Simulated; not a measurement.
# interstitial B in Si: molecular dynamics

The plan is to see whether the interstitial stays in its void or moves on. The start is relaxed first. Runs: 150 steps of 1 fs at constant energy, with velocities drawn for 3000 K; 100 steps of 1 fs under a Langevin thermostat at 2100 K. The host cell (diamond) has 16 atoms; the extra atom is the last.

Method: DFT PBE, plane waves, PAW, scalar-relativistic, collinear spin.

### Step 1. The starting structure

The cell holds 17 atoms (BSi16): a = 7.679 Å, b = 7.679 Å, c = 7.679 Å, α = 60.00°, β = 60.00°, γ = 60.00°.

Coordinates:

```xyz
17
Lattice="0.0000 5.4300 5.4300 5.4300 0.0000 5.4300 5.4300 5.4300 0.0000" Properties=species:S:1:pos:R:3 pbc="T T T"
Si    0.0000    0.0000    0.0000
Si    1.3575    1.3575    1.3575
Si    2.7150    2.7150    0.0000
Si    4.0725    4.0725    1.3575
Si    2.7150    0.0000    2.7150
Si    4.0725    1.3575    4.0725
Si    5.4300    2.7150    2.7150
Si    6.7875    4.0725    4.0725
Si    0.0000    2.7150    2.7150
Si    1.3575    4.0725    4.0725
Si    2.7150    5.4300    2.7150
Si    4.0725    6.7875    4.0725
Si    2.7150    2.7150    5.4300
Si    4.0725    4.0725    6.7875
Si    5.4300    5.4300    5.4300
Si    6.7875    6.7875    6.7875
B     6.7955    6.8360    9.4997
```

### Step 2. Preparing the start

Input file input.yaml:

```yaml
crystal:
  lattice:
    - [0.0, 5.43, 5.43]
    - [5.43, 0.0, 5.43]
    - [5.43, 5.43, 0.0]
  atoms:
    - { symbol: Si, position: [0.0, 0.0, 0.0] }
    - { symbol: Si, position: [0.125, 0.125, 0.125] }
    - { symbol: Si, position: [0.0, 0.0, 0.5] }
    - { symbol: Si, position: [0.125, 0.125, 0.625] }
    - { symbol: Si, position: [0.0, 0.5, 0.0] }
    - { symbol: Si, position: [0.125, 0.625, 0.125] }
    - { symbol: Si, position: [0.0, 0.5, 0.5] }
    - { symbol: Si, position: [0.125, 0.625, 0.625] }
    - { symbol: Si, position: [0.5, 0.0, 0.0] }
    - { symbol: Si, position: [0.625, 0.125, 0.125] }
    - { symbol: Si, position: [0.5, 0.0, 0.5] }
    - { symbol: Si, position: [0.625, 0.125, 0.625] }
    - { symbol: Si, position: [0.5, 0.5, 0.0] }
    - { symbol: Si, position: [0.625, 0.625, 0.125] }
    - { symbol: Si, position: [0.5, 0.5, 0.5] }
    - { symbol: Si, position: [0.625, 0.625, 0.625] }
    - { symbol: B, position: [0.8784691, 0.8710133, 0.380462], spin: 1.0 }
magnetization:
  spin_polarized: true
basis:
  ecutwfc: 420.0
kpoints:
  mp_grid: { grid: [2, 2, 2] }
hamiltonian:
  xc: pbe
  pseudopotentials: { kind: paw, paw: { folder: soft_1 } }
scf:
  occupations: { method: fermi_dirac, width: 0.05 }
  lower_state_search: "off"
relax:
  f_tol: 0.08
  max_steps: 25
  adjacent_minimum: "off"
```

Run with:

```
$ dft run input.yaml --threads 1 --pin off --max-ram 3072MiB --backend cpu --events-out ev --progress --plain --runs-dir out
```

Output (excerpt; [...] marks lines left out):

```text
Warning: RAYON_NUM_THREADS=1 ignored (pool sized by the plan → 1); use --threads N
[...]
Pseudopotentials: kind: paw
Pseudopotential: Si, paw, valence charge 4, recommended cutoff 420 eV (normal), <dir>
Pseudopotential: B, paw, valence charge 3, recommended cutoff 420 eV (normal), <dir>
Functional definition: PBE
[...]
Crystal: 17 atoms, lattice volume = 320.206 Å³
Basis set: ecut = 420 eV, 6231 PW (Γ), exchange–correlation on 108×108×108 points (8 copies of the dense FFT grid, shifted against one another)
Bands: 51, of which v1, the nominal top of the filled ones, is band 34 counted from 1 (33 counted from 0)
Symmetry: 1 space group operations
Space group: P1 (ITA 1), of the structure as read, at distance tolerance 6.8e-5 Å
Magnetic group: BNS 1.1 (UNI 1), of the structure as read, at distance tolerance 6.8e-5 Å
k-points: 8
[...]
WARN: the starting moments were not kept: the SCF closed with an absolute magnetisation of 6.8e-4 μB, where they sum to 1 μB in size (1 site). That is at most 0.1 of that sum. Measured as dr2_m measures the in/out step, that magnetisation stands 1.4e-8 eV from none, at or under the [...]
relax step   1: F+E_penalty+E_count = -10323.94106225 eV  Δ(F+E_penalty+E_count) = +0.000e0 eV  max|allowed force component| = 3.426e-1 eV/Å  Δτ_max = 0.0000 Å  (13 SCF iters, dr2 threshold 1.00e-4 eV, accepted)
[...]
relax step   2: F+E_penalty+E_count = -10323.99748180 eV  Δ(F+E_penalty+E_count) = -5.642e-2 eV  max|allowed force component| = 1.526e-1 eV/Å  Δτ_max = 0.0318 Å  (5 SCF iters, dr2 threshold 7.33e-6 eV, accepted)
[...]
relax step   3: F+E_penalty+E_count = -10324.01346329 eV  Δ(F+E_penalty+E_count) = -1.598e-2 eV  max|allowed force component| = 2.946e-2 eV/Å  Δτ_max = 0.0301 Å  (7 SCF iters, accepted)
[...]
spin=Collinear: Resta preconditioning applied to the charge; magnetization (m = ρ↑ − ρ↓) channel mixes plain (no charge-response kernel on spin).
[...]
```

### Step 3. The log goes on: start relaxed

Output, continued:

```text
relax step   4: F+E_penalty+E_count = -10324.01388921 eV  Δ(F+E_penalty+E_count) = -4.259e-4 eV  max|allowed force component| = 2.026e-2 eV/Å  Δτ_max = 0.0064 Å  (7 SCF iters, accepted)
preconditioner: auto → Resta (q_TF=auto, 2.102 Å⁻¹)  ε∞=5.6  [insulator: Δε(μ)=0.231 eV  Ē_g=7.958 eV  σ=0.050 eV  W_gap=0.82  n_scr=58 (ndim 8)  ℏωp=17.0 eV  f_vac=0.000  D(μ)=1.62/eV (n_scr^D=0)  ε∞_Penn≈5.6]
spin=Collinear: Resta preconditioning applied to the charge; magnetization (m = ρ↑ − ρ↓) channel mixes plain (no charge-response kernel on spin).
the starting moments were not kept: the SCF closed with an absolute magnetisation of 4.7e-6 μB, where they sum to 1 μB in size (1 site). That is at most 0.1 of that sum. Measured as dr2_m measures the in/out step, that magnetisation stands 8.6e-13 eV from none, at or under the dr2_threshold of 1.0e-7 eV: it is no larger than a step whose dr2_m would equal this threshold.
relax step   5: F+E_penalty+E_count = -10324.01414337 eV  Δ(F+E_penalty+E_count) = -2.542e-4 eV  max|allowed force component| = 2.110e-2 eV/Å  Δτ_max = 0.0050 Å  (7 SCF iters, accepted)
preconditioner: auto → Resta (q_TF=auto, 2.102 Å⁻¹)  ε∞=5.6  [insulator: Δε(μ)=0.189 eV  Ē_g=7.957 eV  σ=0.050 eV  W_gap=0.73  n_scr=58 (ndim 8)  ℏωp=17.0 eV  f_vac=0.000  D(μ)=1.88/eV (n_scr^D=8)  ε∞_Penn≈5.6]
spin=Collinear: Resta preconditioning applied to the charge; magnetization (m = ρ↑ − ρ↓) channel mixes plain (no charge-response kernel on spin).
the starting moments were not kept: the SCF closed with an absolute magnetisation of 1.0e-5 μB, where they sum to 1 μB in size (1 site). That is at most 0.1 of that sum. Measured as dr2_m measures the in/out step, that magnetisation stands 4.9e-12 eV from none, at or under the dr2_threshold of 1.0e-7 eV: it is no larger than a step whose dr2_m would equal this threshold.
relax step   6: F+E_penalty+E_count = -10324.01494275 eV  Δ(F+E_penalty+E_count) = -7.994e-4 eV  max|allowed force component| = 2.991e-2 eV/Å  Δτ_max = 0.0265 Å  (8 SCF iters, accepted)
preconditioner: auto → Resta (q_TF=auto, 2.102 Å⁻¹)  ε∞=5.6  [insulator: Δε(μ)=0.139 eV  Ē_g=7.954 eV  σ=0.050 eV  W_gap=0.60  n_scr=58 (ndim 8)  ℏωp=17.0 eV  f_vac=0.000  D(μ)=2.33/eV (n_scr^D=8)  ε∞_Penn≈5.6]
spin=Collinear: Resta preconditioning applied to the charge; magnetization (m = ρ↑ − ρ↓) channel mixes plain (no charge-response kernel on spin).
the starting moments were not kept: the SCF closed with an absolute magnetisation of 2.1e-5 μB, where they sum to 1 μB in size (1 site). That is at most 0.1 of that sum. Measured as dr2_m measures the in/out step, that magnetisation stands 2.2e-11 eV from none, at or under the dr2_threshold of 1.0e-7 eV: it is no larger than a step whose dr2_m would equal this threshold.
relax step   7: F+E_penalty+E_count = -10324.01662120 eV  Δ(F+E_penalty+E_count) = -1.678e-3 eV  max|allowed force component| = 5.068e-2 eV/Å  Δτ_max = 0.0319 Å  (8 SCF iters, accepted)
preconditioner: auto → Kerker (q_TF=auto, 2.102 Å⁻¹)  [metal: Δε(μ)=0.049 eV  Ē_g=7.955 eV  σ=0.050 eV  W_gap=0.24  n_scr=58 (ndim 8)  ℏωp=17.0 eV  f_vac=0.000  D(μ)=3.14/eV (n_scr^D=14)]
spin=Collinear: Kerker preconditioning applied to the charge; magnetization (m = ρ↑ − ρ↓) channel mixes plain (no charge-response kernel on spin).
the starting moments were not kept: the SCF closed with an absolute magnetisation of 3.0e-5 μB, where they sum to 1 μB in size (1 site). That is at most 0.1 of that sum. Measured as dr2_m measures the in/out step, that magnetisation stands 3.0e-11 eV from none, at or under the dr2_threshold of 1.0e-7 eV: it is no larger than a step whose dr2_m would equal this threshold.
relax step   8: F+E_penalty+E_count = -10324.02152687 eV  Δ(F+E_penalty+E_count) = -4.906e-3 eV  max|allowed force component| = 9.577e-2 eV/Å  Δτ_max = 0.0530 Å  (8 SCF iters, accepted)
preconditioner: auto → Kerker (q_TF=auto, 2.102 Å⁻¹)  [metal: Δε(μ)=0.076 eV  Ē_g=7.958 eV  σ=0.050 eV  W_gap=0.35  n_scr=58 (ndim 8)  ℏωp=17.0 eV  f_vac=0.000  D(μ)=3.04/eV (n_scr^D=14)]
spin=Collinear: Kerker preconditioning applied to the charge; magnetization (m = ρ↑ − ρ↓) channel mixes plain (no charge-response kernel on spin).
the starting moments were not kept: the SCF closed with an absolute magnetisation of 4.4e-4 μB, where they sum to 1 μB in size (1 site). That is at most 0.1 of that sum. Measured as dr2_m measures the in/out step, that magnetisation stands 9.6e-9 eV from none, at or under the dr2_threshold of 9.2e-6 eV: it is no larger than a step whose dr2_m would equal this threshold.
relax step   9: F+E_penalty+E_count = -10324.03858324 eV  Δ(F+E_penalty+E_count) = -1.706e-2 eV  max|allowed force component| = 1.563e-1 eV/Å  Δτ_max = 0.0979 Å  (7 SCF iters, dr2 threshold 9.17e-6 eV, accepted)
preconditioner: auto → Kerker (q_TF=auto, 2.102 Å⁻¹)  [metal: Δε(μ)=0.103 eV  Ē_g=7.965 eV  σ=0.050 eV  W_gap=0.47  n_scr=58 (ndim 8)  ℏωp=17.0 eV  f_vac=0.000  D(μ)=2.72/eV (n_scr^D=14)]
spin=Collinear: Kerker preconditioning applied to the charge; magnetization (m = ρ↑ − ρ↓) channel mixes plain (no charge-response kernel on spin).
the starting moments were not kept: the SCF closed with an absolute magnetisation of 1.5e-4 μB, where they sum to 1 μB in size (1 site). That is at most 0.1 of that sum. Measured as dr2_m measures the in/out step, that magnetisation stands 1.1e-9 eV from none, at or under the dr2_threshold of 2.4e-5 eV: it is no larger than a step whose dr2_m would equal this threshold.
relax step  10: F+E_penalty+E_count = -10324.06168629 eV  Δ(F+E_penalty+E_count) = -2.310e-2 eV  max|allowed force component| = 2.441e-1 eV/Å  Δτ_max = 0.1432 Å  (7 SCF iters, dr2 threshold 2.44e-5 eV, accepted)
preconditioner: auto → Kerker (q_TF=auto, 2.102 Å⁻¹)  [metal: Δε(μ)=0.086 eV  Ē_g=7.973 eV  σ=0.050 eV  W_gap=0.38  n_scr=58 (ndim 8)  ℏωp=17.0 eV  f_vac=0.000  D(μ)=3.21/eV (n_scr^D=14)]
spin=Collinear: Kerker preconditioning applied to the charge; magnetization (m = ρ↑ − ρ↓) channel mixes plain (no charge-response kernel on spin).
the starting moments were not kept: the SCF closed with an absolute magnetisation of 4.6e-4 μB, where they sum to 1 μB in size (1 site). That is at most 0.1 of that sum. Measured as dr2_m measures the in/out step, that magnetisation stands 1.0e-8 eV from none, at or under the dr2_threshold of 6.0e-5 eV: it is no larger than a step whose dr2_m would equal this threshold.
relax step  11: F+E_penalty+E_count = -10324.07820224 eV  Δ(F+E_penalty+E_count) = -1.652e-2 eV  max|allowed force component| = 1.722e-1 eV/Å  Δτ_max = 0.0933 Å  (6 SCF iters, dr2 threshold 5.96e-5 eV, accepted)
preconditioner: auto → Kerker (q_TF=auto, 2.102 Å⁻¹)  [metal: Δε(μ)=0.070 eV  Ē_g=7.973 eV  σ=0.050 eV  W_gap=0.31  n_scr=58 (ndim 8)  ℏωp=17.0 eV  f_vac=0.000  D(μ)=3.37/eV (n_scr^D=14)]
spin=Collinear: Kerker preconditioning applied to the charge; magnetization (m = ρ↑ − ρ↓) channel mixes plain (no charge-response kernel on spin).
the starting moments were not kept: the SCF closed with an absolute magnetisation of 2.2e-4 μB, where they sum to 1 μB in size (1 site). That is at most 0.1 of that sum. Measured as dr2_m measures the in/out step, that magnetisation stands 2.4e-9 eV from none, at or under the dr2_threshold of 1.5e-5 eV: it is no larger than a step whose dr2_m would equal this threshold.
relax step  12: F+E_penalty+E_count = -10324.08194051 eV  Δ(F+E_penalty+E_count) = -3.738e-3 eV  max|allowed force component| = 4.193e-2 eV/Å  Δτ_max = 0.0339 Å  (5 SCF iters, dr2 threshold 1.48e-5 eV, accepted)
preconditioner: auto → Kerker (q_TF=auto, 2.102 Å⁻¹)  [metal: Δε(μ)=0.073 eV  Ē_g=7.973 eV  σ=0.050 eV  W_gap=0.32  n_scr=58 (ndim 8)  ℏωp=17.0 eV  f_vac=0.000  D(μ)=3.39/eV (n_scr^D=14)]
spin=Collinear: Kerker preconditioning applied to the charge; magnetization (m = ρ↑ − ρ↓) channel mixes plain (no charge-response kernel on spin).
the starting moments were not kept: the SCF closed with an absolute magnetisation of 1.2e-5 μB, where they sum to 1 μB in size (1 site). That is at most 0.1 of that sum. Measured as dr2_m measures the in/out step, that magnetisation stands 1.0e-11 eV from none, at or under the dr2_threshold of 1.0e-7 eV: it is no larger than a step whose dr2_m would equal this threshold.
relax step  13: F+E_penalty+E_count = -10324.08194089 eV  Δ(F+E_penalty+E_count) = -3.832e-7 eV  max|allowed force component| = 4.199e-2 eV/Å  Δτ_max = 0.0000 Å  (4 SCF iters, accepted)
Magnetization: -0.0000 μB (33.5000 up, 33.5000 down)
Absolute magnetization: 0.0000 μB (∫|ρ↑−ρ↓|, with the PAW one-centre terms)
Spin contamination: 0.0000 ħ² per cell (⟨S²⟩ above its minimum at these occupations)
Per-site moments (μB) at R_I (Å): [(6.052670122689773e-10, 0.9633849374654931), (9.233577203164169e-8, 0.9633853151618448), (-5.2418319516078274e-8, 0.8755927853764965), (-2.4208922245848533e-7, 0.9741655545981964), (1.739265819791975e-8, 0.9618333601307202), (9.347974958516305e-8, 0.9633849374654931), (-5.2358566968283126e-8, 0.8775242895879526), (-1.7679268206851104e-7, 0.9230807639515162), (1.0298981855891582e-8, 0.9628372341852439), (6.964679195812554e-8, 0.9635232939410414), (-4.973842011054425e-8, 0.963543513474796), (1.3623619301760848e-7, 0.9628372341852439), (7.221132353645437e-9, 0.9626314364697643), (-1.1592570581640325e-8, 0.9667240919676972), (-1.2253880765355598e-7, 0.96797217545603), (1.3427852478740363e-7, 0.9626314364697643), (9.877000307751683e-7, 0.8755927853764965)]
Free energy (F): -10324.081941 eV
[...]
Harris-Foulkes:  -10324.081941 eV  (|F-HF|=7.00e-10)
Internal energy: -10324.053858 eV  (E = F + TS)
E sigma→0 (E₀):  -10324.067900 eV
Entropy (-TS):   -0.028083 eV (-1.652 meV/atom)
Fermi energy:    6.909994 eV
--- Per-component energies (eV) ---
  E_band       = 95.545134
  E_kinetic    = 700.491283
  E_local      = -428.646028  (includes V_loc(G=0)·N_el)
  E_nonlocal   = 374.946615
  E_hartree    = 139.726807
  E_xc         = -935.892634
  E_vxc        = -802.423628  (∫ρ·V_xc dr)
  E_paw        = -8263.520264  (= ΣΔE_a)
  E_vpaw       = -28.277356  (= ΣTr[D̂ρ^β])
  E_aug_tail   = 0.000605  (compensation charges beyond the density's cutoff)
  E_ewald      = -1911.160242
  E_smearing   = -0.028083  (= −TS)
  E_closure    = 0.000000  (closes the sum)
  Σ components = -10324.081941   (vs F -10324.081941, Δ=0.00e0)
--- Forces (eV/Å), atoms counted from 1 ---
  atom   1  Si    -0.01410171    -0.02037495     0.01429512
  atom   2  Si     0.01138701    -0.00595160     0.00505661
  atom   3  Si     0.02584002     0.01500596     0.00480136
  atom   4  Si     0.00075546     0.01933498     0.00000192
  atom   5  Si    -0.02837950     0.01457731     0.02701057
  atom   6  Si    -0.00212352    -0.00686664    -0.01315665
  atom   7  Si    -0.00071153     0.01269009    -0.02167265
  atom   8  Si    -0.01430900    -0.02060191     0.01374491
  atom   9  Si     0.02217263    -0.02580549     0.02075223
  atom  10  Si     0.00484734     0.01886231    -0.00796756
  atom  11  Si    -0.00159895     0.01288766     0.00231351
  atom  12  Si     0.00095320    -0.01519847     0.02050712
  atom  13  Si    -0.02125965    -0.02494555    -0.02258779
  atom  14  Si     0.00306024     0.00398108     0.00059487
  atom  15  Si     0.04081496     0.01249932    -0.04198780
  atom  16  Si    -0.02204447    -0.01653065     0.00124417
  atom  17  B     -0.00530077     0.02643753    -0.00295173
  max |Σ_I F_I| component: 1.78e-6 eV/Å
--- Relaxed structure (13 steps of the walk, 13 accepted, 0 SCFs on fresh bases) ---
  F+E_penalty+E_count = -10324.08194089 eV   max|allowed force component| = 4.199e-2 eV/Å
  atoms:
    - { symbol: Si, position: [-0.00017123245577233811, -0.0005592994528927175, 0.0013734392727616429] }
    - { symbol: Si, position: [0.12599087367434236, 0.13059185403952728, 0.11640640873223174] }
    - { symbol: Si, position: [-0.003981926009336409, 0.011041590764099588, 0.48988775389275563] }
    - { symbol: Si, position: [0.1354646787983294, 0.1202789917494011, 0.624875826487705] }
    - { symbol: Si, position: [-0.006550999302146726, 0.5040252315772471, -0.0014752026302518317] }
    - { symbol: Si, position: [0.125825721062655, 0.6270937187537733, 0.11648681445472198] }
    - { symbol: Si, position: [-0.00462781955291186, 0.5039902617448584, 0.4899082661561189] }
    - { symbol: Si, position: [0.12003424166954835, 0.6266968982807559, 0.6266519346490911] }
    - { symbol: Si, position: [0.49913132206520794, 0.0037285888924305233, -0.002876144873427161] }
    - { symbol: Si, position: [0.6273627697730442, 0.12691241585394708, 0.11868707604809337] }
    - { symbol: Si, position: [0.5167152306657559, -0.004076131048134701, 0.49095857837031087] }
    - { symbol: Si, position: [0.6209753032187788, 0.13038731331792947, 0.6248642495957524] }
    - { symbol: Si, position: [0.49888509085530425, 0.49984594333936677, -0.0027531882707632627] }
    - { symbol: Si, position: [0.6196701988554154, 0.6299750446810994, 0.12005838042772432] }
    - { symbol: Si, position: [0.49495792089567864, 0.5050994791256518, 0.4943151763714745] }
    - { symbol: Si, position: [0.6205191793546241, 0.6233683919733235, 0.625069985953342] }
    - { symbol: B, position: [0.8882685464314835, 0.8326130064076169, 0.4480226453623598] }
```

Wall time 2.7 min (1 thread of Arm Neoverse V2, shared host); peak memory 0.65 GiB.

The steps of the relaxation:

| step | energy from step 1 (eV/cell) | largest force component (eV/Å) |
| --- | --- | --- |
| 1 | 0.0000 | 0.3426 |
| 2 | -0.0564 | 0.1526 |
| 3 | -0.0724 | 0.0295 |
| 4 | -0.0728 | 0.0203 |
| 5 | -0.0731 | 0.0211 |
| 6 | -0.0739 | 0.0299 |
| 7 | -0.0756 | 0.0507 |
| 8 | -0.0805 | 0.0958 |
| 9 | -0.0975 | 0.1563 |
| 10 | -0.1206 | 0.2441 |
| 11 | -0.1371 | 0.1722 |
| 12 | -0.1409 | 0.0419 |
| 13 | -0.1409 | 0.0420 |

Step 1 is the start. Step 13 solves the same geometry again.

The atom that moved most is B17, by 0.48 Å.

### Step 4. Run 1

150 steps of 1 fs at constant energy, with velocities drawn for 3000 K, from the relaxed start.

Input file input.yaml:

```yaml
crystal:
  lattice:
    - [0.0, 5.43, 5.43]
    - [5.43, 0.0, 5.43]
    - [5.43, 5.43, 0.0]
  atoms:
    - { symbol: Si, position: [-0.00017123, -0.0005593, 0.00137344] }
    - { symbol: Si, position: [0.12599087, 0.13059185, 0.11640641] }
    - { symbol: Si, position: [-0.00398193, 0.01104159, 0.48988775] }
    - { symbol: Si, position: [0.13546468, 0.12027899, 0.62487583] }
    - { symbol: Si, position: [-0.006551, 0.50402523, -0.0014752] }
    - { symbol: Si, position: [0.12582572, 0.62709372, 0.11648681] }
    - { symbol: Si, position: [-0.00462782, 0.50399026, 0.48990827] }
    - { symbol: Si, position: [0.12003424, 0.6266969, 0.62665193] }
    - { symbol: Si, position: [0.49913132, 0.00372859, -0.00287614] }
    - { symbol: Si, position: [0.62736277, 0.12691242, 0.11868708] }
    - { symbol: Si, position: [0.51671523, -0.00407613, 0.49095858] }
    - { symbol: Si, position: [0.6209753, 0.13038731, 0.62486425] }
    - { symbol: Si, position: [0.49888509, 0.49984594, -0.00275319] }
    - { symbol: Si, position: [0.6196702, 0.62997504, 0.12005838] }
    - { symbol: Si, position: [0.49495792, 0.50509948, 0.49431518] }
    - { symbol: Si, position: [0.62051918, 0.62336839, 0.62506999] }
    - { symbol: B, position: [0.88826855, 0.83261301, 0.44802265] }
magnetization:
  spin_polarized: true
basis:
  ecutwfc: 420.0
kpoints:
  mp_grid: { grid: [2, 2, 2] }
hamiltonian:
  xc: pbe
  pseudopotentials: { kind: paw, paw: { folder: soft_1 } }
scf:
  occupations: { method: fermi_dirac, width: 0.05 }
  lower_state_search: "off"
md:
  timestep: 1
  n_steps: 150
  ensemble: nve
  temperature: 3000.0
  initial_velocities: maxwell_boltzmann
  seed: 636798
```

Run with:

```
$ dft run input.yaml --threads 1 --pin off --max-ram 3072MiB --backend cpu --events-out ev --progress --plain --runs-dir out
```

Output (excerpt; [...] marks lines left out):

```text
Warning: md: disabling space-group detection — thermal motion breaks the input geometry's symmetry, so no spatial operation reduces the k-mesh or symmetrises the density; time reversal is kept, so that k and −k are solved as one point where they differ and the mesh holds both, and exact [...]
Warning: RAYON_NUM_THREADS=1 ignored (pool sized by the plan → 1); use --threads N
[...]
[... 4 set-up lines as earlier in the session ...]
[...]
md step     4: t =     4.00 fs  T =  2792.1 K  F+E_penalty+E_count = -10323.65126028 eV  E_kin = 5.774584 eV  conserved = -10317.87667587 eV  (7 SCF iters)
[...]
md step     6: t =     6.00 fs  T =  2556.3 K  F+E_penalty+E_count = -10323.16261879 eV  E_kin = 5.286876 eV  conserved = -10317.87574318 eV  (7 SCF iters)
md step     7: t =     7.00 fs  T =  2416.1 K  F+E_penalty+E_count = -10322.87209554 eV  E_kin = 4.996915 eV  conserved = -10317.87518044 eV  (7 SCF iters)
md step     8: t =     8.00 fs  T =  2266.6 K  F+E_penalty+E_count = -10322.56229247 eV  E_kin = 4.687717 eV  conserved = -10317.87457581 eV  (7 SCF iters)
```

### Step 5. More of the same log: dynamics from the start

Output, continued (excerpt; [...] marks lines left out):

```text
md step     9: t =     9.00 fs  T =  2112.4 K  F+E_penalty+E_count = -10322.24276633 eV  E_kin = 4.368821 eV  conserved = -10317.87394579 eV  (6 SCF iters)
[...]
md step    25: t =    25.00 fs  T =  1413.9 K  F+E_penalty+E_count = -10320.79788971 eV  E_kin = 2.924173 eV  conserved = -10317.87371651 eV  (6 SCF iters)
[...]
  atom   4  Si    -1.09332242    -1.40374863     0.33543528
  atom   5  Si     0.11534445     0.83322428     0.23347959
  atom   6  Si     0.57605828     0.00903298    -1.45886329
  atom   7  Si     0.00663656    -0.62934712     0.81744206
  atom   8  Si    -0.74736037    -0.81514844     1.03518039
[...]
--- MD trajectory: 150 steps, t = 0.0 → 150.0 fs ---
  final state: T = 1023.2 K   F+E_penalty+E_count = -10319.98954320 eV   E_kin = 2.116170 eV
  conserved energy: peak-to-peak 6.329e-3 eV (3.723e-4 eV/atom) over 150.0 fs
```

Run time: 13 min. Hardware: 1 thread of Arm Neoverse V2, shared host; peak memory 0.62 GiB.

[end of part 1 of 3]
